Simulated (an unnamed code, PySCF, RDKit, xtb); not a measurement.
# SiH4SO2: a search for the lowest isomer

Task: start from the formula SiH4SO2, draw up candidate structures, narrow them down in stages, and characterise the one that lies lowest at 298.15 K.

Plan: many cheap relaxations first (GFN2-xTB), then density-functional screening, relaxation at PBE0-D3(BJ)/def2-SVP, vibrations and a final energy. The numbers are computed, not measured.

7 further runs of the same task are left out: 7 set aside as unsound or not needed.

## (1) Candidates

A program enumerates the bonding patterns with one Lewis structure each (two rings at most, one unusual centre or charged pair), with their diastereomers. O–O, O–halogen and N–halogen bonds and N–N–N chains are not drawn. That gives 21 candidates.

c035 O[Si-](O)[SH2+]; c064 O/[SiH]=[SH]/O; c070 O=[S@H](O)=[SiH2]; c101 O[SH](O)#[SiH]; c136 O[Si-]([OH2+])S; c213 O[SiH2]OS; c432 O=[SH](=O)[SiH3]; c451 O[SiH-][OH+]S; c541 OS[OH+][SiH2-]; c583 O[SiH2]SO; c584 O=[SH]O[SiH3]; c590 O=[Si@H-](O)[SH2+]; c657 OS(O)=[SiH2]; c665 O[S@@H]1O[SiH2]1; c721 [OH2+][SiH-]OS; c732 O=[SH][SiH2]O; c738 O=[S@](O)[SiH3]; c800 OS[SiH-][OH2+]; c956 O[SiH](O)S; c973 O/[SiH]=[SH]\O; c997 OSO[SiH3].

Candidates are built by distance geometry, with a force field where one applies, in up to four conformers (letters a to d). 15 starts with atoms placed at random are added, to find patterns that the rules miss.

## (2) Cheap relaxation of all starts

All 48 starts are relaxed the same way. One of them, c587 (atoms placed at random), in full:

File start.xyz:

```xyz
8
c587
O     -1.109410    -1.607570    -0.030960
O     -0.971810     0.499030     0.588050
S     -1.230540    -0.163100    -1.374170
Si     1.747660    -0.460770     0.242920
H      0.427010     0.271140    -0.621780
H     -1.175510     1.535530    -1.046160
H      0.026630    -0.917300    -0.137840
H     -0.515470     1.442060     0.966160
```

Started as:

```console
$ xtb start.xyz --gfn 2 --opt
```

Output, cut to the lines that bear on the results:

```text
* xtb version 6.7.1
[...]
          :  # basis functions                  32          :
[...]
          :  # electrons                        26          :
[...]
          :  Hamiltonian                  GFN2-xTB          :
[...]
          :  net charge                          0          :
          :  unpaired electrons                  0          :
[...]
   *** convergence criteria satisfied after 28 iterations ***
[...]
   *** GEOMETRY OPTIMIZATION CONVERGED AFTER 40 ITERATIONS ***
[...]
   *** convergence criteria satisfied after 3 iterations ***
[...]
         ::                     SUMMARY                     ::
         :::::::::::::::::::::::::::::::::::::::::::::::::::::
         :: total energy             -15.117509106933 Eh    ::
         :: gradient norm              0.000659324125 Eh/a0 ::
         :: HOMO-LUMO gap              2.432594768905 eV    ::
         ::.................................................::
         :: SCC energy               -15.180614985134 Eh    ::
         :: -> isotropic ES            0.052744842784 Eh    ::
         :: -> anisotropic ES         -0.004473780965 Eh    ::
         :: -> anisotropic XC         -0.015116579488 Eh    ::
         :: -> dispersion             -0.005004828837 Eh    ::
         :: repulsion energy           0.063105878201 Eh    ::
         :: add. restraining           0.000000000000 Eh    ::
         :: total charge              -0.000000000000 e     ::
         :::::::::::::::::::::::::::::::::::::::::::::::::::::
[...]
        13        2.0000           -0.3309264              -9.0050 (HOMO)
        14                         -0.2415302              -6.5724 (LUMO)
[...]
          | TOTAL ENERGY              -15.117509106933 Eh   |
          | GRADIENT NORM               0.000659324125 Eh/α |
          | HOMO-LUMO GAP               2.432594768905 eV   |
           -------------------------------------------------
[...]
```

## (3) What the search left

48 of the 48 relaxations converged; 13 ended on a minimum already found. 35 distinct structures remain, the lowest 22 here:

| label | start | SMILES after | spin | energy (kcal/mol) | note |
| --- | --- | --- | --- | --- | --- |
| c956a | drawn | O[SiH](O)S | singlet | 0.0 |  |
| c721b | drawn | O=[SiH]O.S | singlet | 12.4 | fell apart |
| c451a | drawn | O=[SiH]O.S | singlet | 14.3 | fell apart |
| c451b | drawn | O=[SiH]O.S | singlet | 14.4 | fell apart |
| c590a | drawn | O=[SiH]O.S | singlet | 15.2 | fell apart |
| c213b | drawn | O[SiH2]OS | singlet | 26.7 |  |
| c213a | drawn | O[SiH2]OS | singlet | 27.4 |  |
| c284 | random and drawn | O[SiH2]OS | singlet | 28.1 |  |
| c337 | random | O.O=[SiH]S | singlet | 28.6 | loosely bound |
| c860 | random | O.O=[SiH]S | singlet | 31.5 | fell apart |
| c541c | drawn | O[SiH2]SO | singlet | 42.8 | bonds changed |
| c583c | drawn | O[SiH2]SO | singlet | 43.8 |  |
| c982 | random and drawn | [O][SiH2][SH][OH] ‡ | singlet | 48.4 |  |
| c035a | drawn | [OH][Si][OH].[SH2] ‡ | singlet | 48.5 | fell apart |
| c448 | random | [OH][Si][OH].[SH2] ‡ | singlet | 50.0 | fell apart |
| c791 | random and drawn | O=[SiH2].OS | singlet | 52.0 | fell apart |
| c584a | drawn | O=[SH]O[SiH3] | singlet | 53.2 |  |
| c665a | drawn | OSO[SiH3] | singlet | 56.9 | bonds changed |
| c997b | drawn | OSO[SiH3] | singlet | 58.0 |  |
| c136a | drawn | [OH2].[OH][Si][SH] ‡ | singlet | 63.0 | fell apart |
| c204 | random | [OH2].[O][Si].[SH2] ‡ | singlet | 66.6 | fell apart |
| c545 | random | O.O1[SiH2]S1 | singlet | 71.5 | fell apart |

‡ marks the bonded skeleton alone, with all bonds drawn single: no Lewis structure was assigned that passes a check against the bond lengths.

## (4) Screening with a density functional

A choice of the minima (the low ones first, few conformers of a pattern, up to a cap) and the lowest that fell apart get a single point at r2SCAN-D4/def2-SVP on the tight-binding geometry, and one at HF/STO-3G for comparison. The lowest singlets are also tried as triplets at the same geometry (label ending in t). The first, c956a:

File input.yaml:

```yaml
crystal:
  periodic: [false, false, false]
  atoms:
    - {symbol: O, position_ang: [1.383079, -0.775701, -0.800256]}
    - {symbol: O, position_ang: [0.241150, 1.310764, -1.911448]}
    - {symbol: S, position_ang: [2.660099, 1.876815, 0.007618]}
    - {symbol: Si, position_ang: [0.905477, 0.750606, -0.554556]}
    - {symbol: H, position_ang: [1.974477, -1.214320, -0.195764]}
    - {symbol: H, position_ang: [-0.120918, 0.914337, 0.450420]}
    - {symbol: H, position_ang: [0.566732, 1.050217, -2.769833]}
    - {symbol: H, position_ang: [2.101374, 3.067692, -0.114065]}
basis:
  gaussian: {orbitals: def2-SVP}
scf: {lower_state_search: off}
hamiltonian: {xc: {name: r2SCAN}, dispersion: d4}
```

Started as:

```console
$ dft run input.yaml --threads 2 --pin off --max-ram 4350MiB --events-out events.jsonl --progress --plain --runs-dir runs
```

Output, cut to the lines that bear on the results:

```text
Warning: RAYON_NUM_THREADS=2 ignored (pool sized by the plan → 2); use --threads N
Functional definition: r2SCAN
  name "r2SCAN"
[...]
919 factors; their error is unknown
[...]
mean field -22862.77881643 eV, -840.1916245559 hartree, gradient 2.4e-6 eV, S^2 0.000000; 0 other end points of the search recorded, 0 dependent functions left out
reference -22862.77882502 eV, -840.1916248715 hartree; 25, 25 occupied and 59, 59 virtual orbitals, 919 factors
Total energy: -22862.81859492 eV, -840.1930863882 hartree
Checks for a lower state left out: stability, starts, cluster_reference, orbital_swaps, neighbouring_geometries, increment
```

It took 1.4 s on 2 threads of Arm Neoverse V1, shared host.

Relative energies in kcal/mol, each column from its lowest structure that stays in one piece:

| label | SMILES | spin | GFN2-xTB | HF/STO-3G | r2SCAN-D4/def2-SVP |
| --- | --- | --- | --- | --- | --- |
| c956a | O[SiH](O)S | singlet | 0.0 | 0.0 | 0.0 |
| c337 | O.O=[SiH]S | singlet | 28.6 | 79.6 | 46.7 |
| c721b | O=[SiH]O.S | singlet | 12.4 | 86.7 | 51.2 |
| c213b | O[SiH2]OS | singlet | 26.7 | 30.8 | 53.3 |
| c213a | O[SiH2]OS | singlet | 27.4 | 32.7 | 53.5 |
| c213bt | O[SiH2]OS | triplet | – | – | 135.9 |
| c956at | O[SiH](O)S | triplet | – | – | 140.9 |
| c337t | O.O=[SiH]S | triplet | – | – | 170.7 |

## (5) Patterns that tight binding lost

Some ordinary bonding patterns rearranged or fell apart under GFN2-xTB. Their starts are relaxed at r2SCAN-D4/def2-SVP instead (label ending in r). The first, c665ar:

File input.yaml:

```yaml
crystal:
  periodic: [false, false, false]
  atoms:
    - {symbol: O, position_ang: [-2.328107, 0.536287, -0.791425]}
    - {symbol: O, position_ang: [-1.931756, -0.920559, 1.178885]}
    - {symbol: S, position_ang: [-1.220730, 0.266565, 0.326155]}
    - {symbol: Si, position_ang: [-1.775739, 0.235617, 2.318364]}
    - {symbol: H, position_ang: [-2.983941, -0.183223, -0.892780]}
    - {symbol: H, position_ang: [-0.129912, -0.403894, -0.193406]}
    - {symbol: H, position_ang: [-0.759853, -0.110308, 3.338070]}
    - {symbol: H, position_ang: [-3.153342, 0.848689, 2.668552]}
basis:
  gaussian:
    orbitals: def2-SVP
hamiltonian:
  xc: r2scan
  dispersion: d4
scf:
  lower_state_search: off
relax:
  f_tol: 0.01
```

Started as:

```console
$ dft run input.yaml --threads 2 --pin off --max-ram 4350MiB --events-out events.jsonl --progress --plain --runs-dir runs
```

Output, cut to the lines that bear on the results:

```text
Warning: RAYON_NUM_THREADS=2 ignored (pool sized by the plan → 2); use --threads N
[...]
Functional definition: r2SCAN
  name "r2SCAN"
[...]
919 factors; their error is unknown
[...]
mean field -22853.13192392 eV, -839.8371077948 hartree, gradient 4.5e-6 eV, S^2 0.000000; 0 other end points of the search recorded, 0 dependent functions left out
[...]
reference -22853.13193294 eV, -839.8371081262 hartree; 25, 25 occupied and 59, 59 virtual orbitals, 919 factors
[...]
Atom 4 at    -2.478124    -0.863232    -1.181369 Å, force     0.002455     0.009983    -0.000496 eV/Å
Atom 5 at    -0.396142    -0.078614     0.081323 Å, force     0.001812    -0.000148     0.000812 eV/Å
Atom 6 at    -1.035866    -0.833072     3.162047 Å, force    -0.000470    -0.000786     0.000412 eV/Å
Atom 7 at    -2.486067     1.095716     3.429402 Å, force    -0.000634     0.000068     0.000932 eV/Å
Dipole moment:     0.345423    -0.172580     0.028834 e Å
Checks for a lower state left out: stability, starts, cluster_reference, orbital_swaps, neighbouring_geometries, increment
```

Run time: 30 s. Hardware: 2 threads of Arm Neoverse V1, shared host.

Energies at r2SCAN-D4/def2-SVP after that relaxation, from the lowest structure of the screen (which was not relaxed at this level):

| label | SMILES | spin | energy (kcal/mol) |
| --- | --- | --- | --- |
| c665ar | O[S@@H]1O[SiH2]1 | singlet | 146.1 |
| c732ar | O=[SH][SiH2]O | singlet | 83.3 |

## (6) Third filter: density-functional geometries

3 candidates are relaxed at PBE0-D3(BJ)/def2-SVP (chosen among the lowest in one piece). The first, c956a:

File input.yaml:

```yaml
crystal:
  periodic: [false, false, false]
  atoms:
    - {symbol: O, position_ang: [1.383079, -0.775701, -0.800256]}
    - {symbol: O, position_ang: [0.241150, 1.310764, -1.911448]}
    - {symbol: S, position_ang: [2.660099, 1.876815, 0.007618]}
    - {symbol: Si, position_ang: [0.905477, 0.750606, -0.554556]}
    - {symbol: H, position_ang: [1.974477, -1.214320, -0.195764]}
    - {symbol: H, position_ang: [-0.120918, 0.914337, 0.450420]}
    - {symbol: H, position_ang: [0.566732, 1.050217, -2.769833]}
    - {symbol: H, position_ang: [2.101374, 3.067692, -0.114065]}
basis:
  gaussian: {orbitals: def2-SVP}
scf: {lower_state_search: off}
hamiltonian: {xc: pbe0, dispersion: d3bj}
relax: {f_tol: 0.003}
```

Started as:

```console
$ dft run input.yaml --threads 2 --pin off --max-ram 4350MiB --events-out events.jsonl --progress --plain --runs-dir runs
```

Output, cut to the lines that bear on the results:

```text
Warning: RAYON_NUM_THREADS=2 ignored (pool sized by the plan → 2); use --threads N
[...]
Functional definition: PBE0
  name "PBE0"
[...]
838 factors; integrals over basis functions are off by at most 3.3e-4 eV
[...]
mean field -22854.71111116 eV, -839.8951418554 hartree, gradient 2.3e-6 eV, S^2 0.000000; 0 other end points of the search recorded, 0 dependent functions left out
[...]
Atom 4 at     2.000803    -1.146131    -0.107715 Å, force    -0.000581     0.000604    -0.000752 eV/Å
Atom 5 at    -0.083428     1.024026     0.464119 Å, force     0.000788     0.000201     0.000359 eV/Å
Atom 6 at     0.625136     1.102557    -2.818959 Å, force     0.000010     0.000179     0.001047 eV/Å
Atom 7 at     2.059356     2.977627     0.179956 Å, force     0.001406    -0.001624    -0.001195 eV/Å
Dipole moment:     0.146181     0.001683     0.082845 e Å
Checks for a lower state left out: stability, starts, cluster_reference, orbital_swaps, neighbouring_geometries, increment
```

It took 17 s on 2 threads of Arm Neoverse V1, shared host.

Energy change by step (eV): 0.0000, -0.0681, -0.0836, -0.0838, -0.0900, -0.1158, -0.1174, -0.1175, -0.1176, -0.1176, -0.1176, -0.1176, -0.1177.

After the run. Bond lengths: O1–Si4 1.655 Å, O2–Si4 1.647 Å, S3–Si4 2.149 Å, O1–H5 0.962 Å, Si4–H6 1.482 Å, O2–H7 0.963 Å, S3–H8 1.351 Å. Angles: O1–Si4–O2 108.2°, O1–Si4–S3 105.4°, O2–Si4–S3 114.1°, O1–Si4–H6 114.6°, O2–Si4–H6 104.7°, S3–Si4–H6 110.1°, Si4–O1–H5 117.4°, Si4–O2–H7 116.5°, Si4–S3–H8 94.1°.

## (7) Ranking at PBE0-D3(BJ)/def2-SVP

| label | spin | r2SCAN-D4/def2-SVP (kcal/mol) | PBE0-D3(BJ)/def2-SVP, relaxed (kcal/mol) | time | note |
| --- | --- | --- | --- | --- | --- |
| c956a | singlet | 0.0 | 0.0 | 17 s |  |
| c337 | singlet | 46.7 | 44.7 | 17 s | rearranged to [O][SiH]([OH2])[SH] ‡ |
| c213b | singlet | 53.3 | 52.1 | 14 s |  |

‡ marks the bonded skeleton alone, with all bonds drawn single: no Lewis structure was assigned that passes a check against the bond lengths.

c956a: Bond lengths: O1–Si4 1.655 Å, O2–Si4 1.647 Å, S3–Si4 2.149 Å, O1–H5 0.962 Å, Si4–H6 1.482 Å, O2–H7 0.963 Å, S3–H8 1.351 Å. Angles: O1–Si4–O2 108.2°, O1–Si4–S3 105.4°, O2–Si4–S3 114.1°, O1–Si4–H6 114.6°, O2–Si4–H6 104.7°, S3–Si4–H6 110.1°, Si4–O1–H5 117.4°, Si4–O2–H7 116.5°, Si4–S3–H8 94.1°.

c337: Bond lengths: O1–Si4 1.995 Å, O2–Si4 1.544 Å, S3–Si4 2.150 Å, S3–H5 1.352 Å, O1–H6 0.979 Å, O1–H7 0.971 Å, Si4–H8 1.485 Å. Angles: O1–Si4–O2 95.8°, O1–Si4–S3 97.7°, O2–Si4–S3 121.4°, O1–Si4–H8 97.6°, O2–Si4–H8 127.6°, S3–Si4–H8 106.6°, Si4–O1–H6 92.9°, Si4–O1–H7 108.7°, Si4–S3–H5 91.6°, H6–O1–H7 106.9°.

c213b: Bond lengths: O2–S3 1.679 Å, O1–Si4 1.650 Å, O2–Si4 1.689 Å, O1–H5 0.962 Å, Si4–H6 1.485 Å, Si4–H7 1.491 Å, S3–H8 1.358 Å. Angles: S3–O2–Si4 115.0°, O1–Si4–O2 107.6°, O2–S3–H8 97.7°, O1–Si4–H6 106.5°, O1–Si4–H7 112.4°, O2–Si4–H6 110.2°, O2–Si4–H7 108.1°, Si4–O1–H5 117.3°, H6–Si4–H7 112.0°.

## (8) Harmonic analysis of the finalists

The lowest few in one piece go on as finalists. Harmonic vibrations at PBE0-D3(BJ)/def2-SVP test each finalist and give the zero-point energy and the thermal terms. The first, c956a:

File input.yaml:

```yaml
crystal:
  periodic: [false, false, false]
  atoms:
    - {symbol: O, position_ang: [1.372225, -0.812589, -0.754543]}
    - {symbol: O, position_ang: [0.127287, 1.198990, -2.000736]}
    - {symbol: S, position_ang: [2.708451, 1.868634, -0.237278]}
    - {symbol: Si, position_ang: [0.901640, 0.767297, -0.612728]}
    - {symbol: H, position_ang: [2.000803, -1.146131, -0.107715]}
    - {symbol: H, position_ang: [-0.083428, 1.024026, 0.464119]}
    - {symbol: H, position_ang: [0.625136, 1.102557, -2.818959]}
    - {symbol: H, position_ang: [2.059356, 2.977627, 0.179956]}
basis:
  gaussian: {orbitals: def2-SVP}
hamiltonian: {xc: pbe0, dispersion: d3bj}
scf: {lower_state_search: "off"}
phonons: {}
```

Started as:

```console
$ dft run input.yaml --threads 2 --pin off --max-ram 4350MiB --events-out events.jsonl --progress --plain --runs-dir runs
```

Output, cut to the lines that bear on the results:

```text
Warning: RAYON_NUM_THREADS=2 ignored (pool sized by the plan → 2); use --threads N
Functional definition: PBE0
  name "PBE0"
[...]
842 factors; integrals over basis functions are off by at most 3.2e-4 eV
[...]
mean field -22854.82875005 eV, -839.8994650051 hartree, gradient 2.5e-6 eV, S^2 0.000000; 0 other end points of the search recorded, 0 dependent functions left out
[...]
Atom 6 at     0.625136     1.102557    -2.818959 Å, force     0.000039     0.000172     0.001000 eV/Å
Atom 7 at     2.059356     2.977627     0.179956 Å, force     0.001391    -0.001627    -0.001200 eV/Å
Dipole moment:     0.146181     0.001685     0.082846 e Å
Vibrations: 141.05 200.02 221.78 258.13 316.26 356.10 508.41 701.25 777.01 799.01 822.83 870.83 910.89 982.51 2291.12 2717.58 3923.10 3935.45 cm⁻¹, zero-point energy 1.285302 eV
Checks for a lower state left out: stability, starts, cluster_reference, orbital_swaps, neighbouring_geometries, increment
```

It took 50 s on 2 threads of Arm Neoverse V1, shared host.

## (9) Zero-point energy and free-energy terms

At 298.15 K and 1 atm, ideal gas, rigid rotor and harmonic oscillator:

| label | SMILES | spin | point group | lowest mode (cm⁻¹) | zero-point (kcal/mol) | G − E (kcal/mol) |
| --- | --- | --- | --- | --- | --- | --- |
| c956a | O[SiH](O)S | singlet | C1 | 141 | 29.6 | 10.4 |
| c337 | [O][SiH]([OH2])[SH] ‡ | singlet | C1 | 122 | 30.0 | 10.8 |
| c213b | O[SiH2]OS | singlet | C1 | 85 | 28.3 | 8.9 |

Chiral structures get −RT ln 2 for their mirror image.

‡ marks the bonded skeleton alone, with all bonds drawn single: no Lewis structure was assigned that passes a check against the bond lengths.

## (10) Energies at the top level

Each finalist gets a single point at CCSD(T)/def2-TZVP.

c956a, CCSD(T)/def2-TZVP:

File input.yaml:

```yaml
crystal:
  periodic: [false, false, false]
  atoms:
    - symbol: O
      position_ang: [1.372225, -0.812589, -0.754543]
    - symbol: O
      position_ang: [0.127287, 1.198990, -2.000736]
    - symbol: S
      position_ang: [2.708451, 1.868634, -0.237278]
    - symbol: Si
      position_ang: [0.901640, 0.767297, -0.612728]
    - symbol: H
      position_ang: [2.000803, -1.146131, -0.107715]
    - symbol: H
      position_ang: [-0.083428, 1.024026, 0.464119]
    - symbol: H
      position_ang: [0.625136, 1.102557, -2.818959]
    - symbol: H
      position_ang: [2.059356, 2.977627, 0.179956]
basis:
  gaussian:
    orbitals: def2-TZVP
correlation:
  method: ccsd_t
  frozen_orbitals: {S: 5, H: 0, Si: 5, O: 1}
```

Started as:

```console
$ dft run input.yaml --threads 2 --pin off --max-ram 4350MiB --events-out events.jsonl --progress --plain --runs-dir runs
```

Output, cut to the lines that bear on the results:

```text
Warning: RAYON_NUM_THREADS=2 ignored (pool sized by the plan → 2); use --threads N
Functional definition: HF
  name "HF"
[...]
1045 factors; integrals over basis functions are off by at most 1.3e-3 eV
[...]
mean field -22823.59706523 eV, -838.7517217576 hartree, gradient 2.0e-6 eV, S^2 0.000000; 0 other end points of the search recorded, 0 dependent functions left out
12 core orbitals not correlated: weight in the atoms' cores, before any rotation towards them, 1.000 or more for the frozen orbitals, at most 0.000 for the correlated occupied ones
reference -22823.59706523 eV, -838.7517217576 hartree; 13, 13 occupied and 135, 135 virtual orbitals, 1045 factors
second order -20.77632035 eV of doubles, -0.00000000 eV of singles
cycle   1  -21.10185892 eV  change   -3.3e-1 eV  update   9.5e-2
[...]
cycle   9  -21.67467654 eV  change   -1.3e-5 eV  update   1.5e-5
perturbative correction -0.80385252 eV, -0.0295410352 hartree
Total energy: -22846.07559429 eV, -839.5777924641 hartree
```

Run time: 32 s. Hardware: 2 threads of Arm Neoverse V1, shared host; peak memory 1.2 GiB.

## (11) c337 at CCSD(T)/def2-TZVP

File input.yaml:

```yaml
crystal:
  periodic: [false, false, false]
  atoms:
    - {symbol: O, position_ang: [1.044254, 0.110429, -1.422255]}
    - {symbol: O, position_ang: [0.555975, 0.255497, 1.172712]}
    - {symbol: S, position_ang: [-1.727753, 1.407682, -0.807109]}
    - {symbol: Si, position_ang: [-0.367878, -0.061730, -0.023412]}
    - {symbol: H, position_ang: [-1.255168, 2.351490, 0.038137]}
    - {symbol: H, position_ang: [1.732463, 0.350940, -0.768764]}
    - {symbol: H, position_ang: [0.864526, 0.906009, -1.949703]}
    - {symbol: H, position_ang: [-0.893479, -1.388006, -0.435496]}
basis:
  gaussian:
    orbitals: def2-TZVP
total_charge: 0
correlation:
  method: ccsd_t
  frozen_orbitals: {S: 5, H: 0, Si: 5, O: 1}
```

Started as:

```console
$ dft run input.yaml --threads 2 --pin off --max-ram 4350MiB --events-out events.jsonl --progress --plain --runs-dir runs
```

Output, cut to the lines that bear on the results:

```text
Warning: RAYON_NUM_THREADS=2 ignored (pool sized by the plan → 2); use --threads N
Functional definition: HF
  name "HF"
[...]
1045 factors; integrals over basis functions are off by at most 1.2e-3 eV
[...]
mean field -22821.12515381 eV, -838.6608806884 hartree, gradient 3.1e-6 eV, S^2 0.000000; 0 other end points of the search recorded, 0 dependent functions left out
12 core orbitals not correlated: weight in the atoms' cores, before any rotation towards them, 1.000 or more for the frozen orbitals, at most 0.000 for the correlated occupied ones
reference -22821.12515381 eV, -838.6608806884 hartree; 13, 13 occupied and 135, 135 virtual orbitals, 1045 factors
second order -21.22912865 eV of doubles, -0.00000000 eV of singles
cycle   1  -21.32438858 eV  change   -9.5e-2 eV  update   1.2e-1
[...]
cycle  10  -21.99584726 eV  change   -1.5e-5 eV  update   1.8e-5
perturbative correction -0.88824708 eV, -0.0326424781 hartree
Total energy: -22844.00924815 eV, -839.5018556440 hartree
```

It took 33 s on 2 threads of Arm Neoverse V1, shared host; peak memory 1.2 GiB.

(Part 1 of 2 ends here.)
